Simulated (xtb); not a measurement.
**C2H3CuOS (SMILES C[S][Cu]<-[C-]#[O+]): GFN2-xTB**

What is the energy change on altering one bond length of C2H3CuOS at GFN2-xTB? 

The results are computed with xtb 6.7.1.

17 further runs of the same task are left out: 17 set aside as unsound or not needed.

## Step 1: The system as given

C2H3CuOS: 8 atoms, total charge 0, spin state singlet. As SMILES, `C[S][Cu]<-[C-]#[O+]`. Geometry: a GFN2-xTB relaxation, a rough one for these elements and not checked as a minimum. This is one conformer, not always the lowest.

Bond lengths: Cu1–C2 1.770 Å, C2–O3 1.141 Å, Cu1–S4 2.149 Å, S4–C5 1.829 Å, C5–H6 1.086 Å, C5–H7 1.085 Å, C5–H8 1.086 Å. Angles: Cu1–C2–O3 178.8°, C2–Cu1–S4 178.8°, Cu1–S4–C5 105.4°, S4–C5–H6 109.7°, S4–C5–H7 106.9°, S4–C5–H8 109.6°, H6–C5–H7 110.1°, H6–C5–H8 110.5°, H7–C5–H8 110.0°.

## Step 2: Energy and forces at GFN2-xTB

Contents of .CHRG:

```
0
```

Contents of .UHF:

```
0
```

Contents of start.xyz:

```xyz
8
Cu(CO)(SMe)
Cu     0.41207000    -0.96617000     1.01224000
C      0.43119000    -0.97019000     2.78253000
O      0.43332000    -0.95032000     3.92377000
S      0.37006000    -0.91938000    -1.13584000
C     -0.31466000     0.71938000    -1.57377000
H     -1.31789000     0.81619000    -1.16900000
H     -0.34405000     0.76959000    -2.65766000
H      0.32996000     1.50090000    -1.18227000
```

Command:

```bash
$ xtb start.xyz --grad > start.out
```

Standard output:

```text
* xtb version 6.7.1
[...]
          :  # basis functions                  35          :
[...]
          :  # electrons                        34          :
[...]
          :  Hamiltonian                  GFN2-xTB          :
[...]
          :  net charge                          0          :
          :  unpaired electrons                  0          :
[...]
   *** convergence criteria satisfied after 17 iterations ***
[...]
         ::                     SUMMARY                     ::
         :::::::::::::::::::::::::::::::::::::::::::::::::::::
         :: total energy             -16.971799508346 Eh    ::
         :: gradient norm              0.000318632953 Eh/a0 ::
         :: HOMO-LUMO gap              0.951237230439 eV    ::
         ::.................................................::
         :: SCC energy               -17.110970400299 Eh    ::
         :: -> isotropic ES            0.020627728527 Eh    ::
         :: -> anisotropic ES          0.003132552751 Eh    ::
         :: -> anisotropic XC         -0.007274593289 Eh    ::
         :: -> dispersion             -0.004561950904 Eh    ::
         :: repulsion energy           0.139170891953 Eh    ::
         :: add. restraining           0.000000000000 Eh    ::
         :: total charge              -0.000000000739 e     ::
         :::::::::::::::::::::::::::::::::::::::::::::::::::::
[...]
        17        2.0000           -0.3585675              -9.7571 (HOMO)
        18                         -0.3236102              -8.8059 (LUMO)
[...]
     #   Z          covCN         q      C6AA      α(0)
     1  29 Cu       1.756     0.143   147.075    27.615
     2   6 C        1.740     0.168    27.252     8.445
     3   8 O        0.856    -0.068    16.048     5.371
     4  16 S        1.840    -0.358   156.752    21.073
     5   6 C        3.743    -0.026    21.112     6.555
     6   1 H        0.925     0.041     2.436     2.441
     7   1 H        0.925     0.060     2.198     2.319
     8   1 H        0.925     0.041     2.437     2.441
[...]
     #   Z sym  total        # sym  WBO       # sym  WBO       # sym  WBO
 ---------------------------------------------------------------------------
     1  29 Cu   2.311 --     2 C    1.152     4 S    0.945     3 O    0.193
     2   6 C    3.641 --     3 O    2.329     1 Cu   1.152     4 S    0.153
     3   8 O    2.589 --     2 C    2.329     1 Cu   0.193
     4  16 S    2.194 --     5 C    1.004     1 Cu   0.945     2 C    0.153
     5   6 C    3.979 --     4 S    1.004     7 H    0.986     8 H    0.985
                             6 H    0.985
     6   1 H    0.997 --     5 C    0.985
     7   1 H    0.996 --     5 C    0.986
     8   1 H    0.997 --     5 C    0.985
 ---------------------------------------------------------------------------
[...]
molecular dipole:
                 x           y           z       tot (Debye)
 q only:       -0.159       0.408       1.015
   full:       -0.233       0.596       1.346       3.787
molecular quadrupole (traceless):
[...]
          | TOTAL ENERGY              -16.971799508346 Eh   |
          | GRADIENT NORM               0.000318632953 Eh/α |
          | HOMO-LUMO GAP               0.951237230439 eV   |
           -------------------------------------------------
[...]
```

Standard error:

```text
normal termination of xtb
```

Wall time 0.047 s (1 thread of Intel Xeon Platinum 8375C at 2.90GHz (Ice Lake), shared host).

## Step 3: The distorted shape

Contents of struc.tmol:

```
$coord
      1.726620083357     -1.917268882892      1.530402260933  cu
      1.762751646860     -1.924865581913      4.875765522096  c
      1.766776763505     -1.887316723817      7.032396564564  o
      1.647232688862     -1.828848597521     -2.528880632853  s
      0.353299416808      1.267958986471     -3.356448394611  c
     -2.490451162383      1.542375565658     -2.209089839688  h
      0.297760366005      1.362842135188     -5.404703643831  h
      1.571454671264      2.744817747388     -2.616620616820  h
$end
```

Command:

```bash
$ xtb struc.tmol --grad > struc.out 2> xtb.err
```

Standard output, cut to the lines that bear on the results:

```text
* xtb version 6.7.1
[...]
          :  # basis functions                  35          :
[...]
          :  # electrons                        34          :
[...]
          :  Hamiltonian                  GFN2-xTB          :
[...]
          :  net charge                          0          :
          :  unpaired electrons                  0          :
[...]
   *** convergence criteria satisfied after 17 iterations ***
[...]
         ::                     SUMMARY                     ::
         :::::::::::::::::::::::::::::::::::::::::::::::::::::
         :: total energy             -16.906256776641 Eh    ::
         :: gradient norm              0.095997653332 Eh/a0 ::
         :: HOMO-LUMO gap              0.958312746135 eV    ::
         ::.................................................::
         :: SCC energy               -17.028053296404 Eh    ::
         :: -> isotropic ES            0.021504503692 Eh    ::
         :: -> anisotropic ES          0.003099091206 Eh    ::
         :: -> anisotropic XC         -0.005585517721 Eh    ::
         :: -> dispersion             -0.005285036064 Eh    ::
         :: repulsion energy           0.121796519763 Eh    ::
         :: add. restraining           0.000000000000 Eh    ::
         :: total charge              -0.000000000885 e     ::
         :::::::::::::::::::::::::::::::::::::::::::::::::::::
[...]
        17        2.0000           -0.3636575              -9.8956 (HOMO)
        18                         -0.3284402              -8.9373 (LUMO)
[...]
molecular dipole:
                 x           y           z       tot (Debye)
 q only:        0.150       0.259       1.110
   full:       -0.006       0.466       1.421       3.801
molecular quadrupole (traceless):
[...]
          | TOTAL ENERGY              -16.906256776641 Eh   |
          | GRADIENT NORM               0.095997653332 Eh/α |
          | HOMO-LUMO GAP               0.958312746135 eV   |
           -------------------------------------------------
[...]
```

Standard error:

```text
normal termination of xtb
```

Wall time 0.048 s (1 thread of Intel Xeon Platinum 8375C at 2.90GHz (Ice Lake), shared host).

## Step 4: Outcome

Level: GFN2-xTB.

| quantity | value |
| --- | --- |
| first shape: total energy | -16.97180 Eh |
| first shape: dipole moment | 3.79 D |
| first shape: HOMO energy | -9.76 eV |
| first shape: LUMO energy | -8.81 eV |
| first shape: HOMO–LUMO gap | 0.95 eV |
| first shape: dispersion energy | -11.98 kJ/mol |
| first shape: largest force on an atom | 0.011 eV/Å |
| first shape: mean polarisability (D4 model) | 76.3 bohr³ |
| distorted shape: total energy | -16.90626 Eh |
| distorted shape: dipole moment | 3.80 D |
| distorted shape: HOMO energy | -9.90 eV |
| distorted shape: LUMO energy | -8.94 eV |
| distorted shape: HOMO–LUMO gap | 0.96 eV |
| distorted shape: dispersion energy | -13.88 kJ/mol |
| distorted shape: largest force on an atom | 4.013 eV/Å |
| distorted shape: mean polarisability (D4 model) | 81.6 bohr³ |
| energy change with the C5–H6 bond stretched from 1.086 to 1.629 Å | 1.784 eV |

With the C5–H6 bond stretched from 1.086 to 1.629 Å the energy rises by 1.78 eV (41 kcal/mol). Mulliken charges (distorted shape) run from -0.34 on S4 to +0.17 on C2.
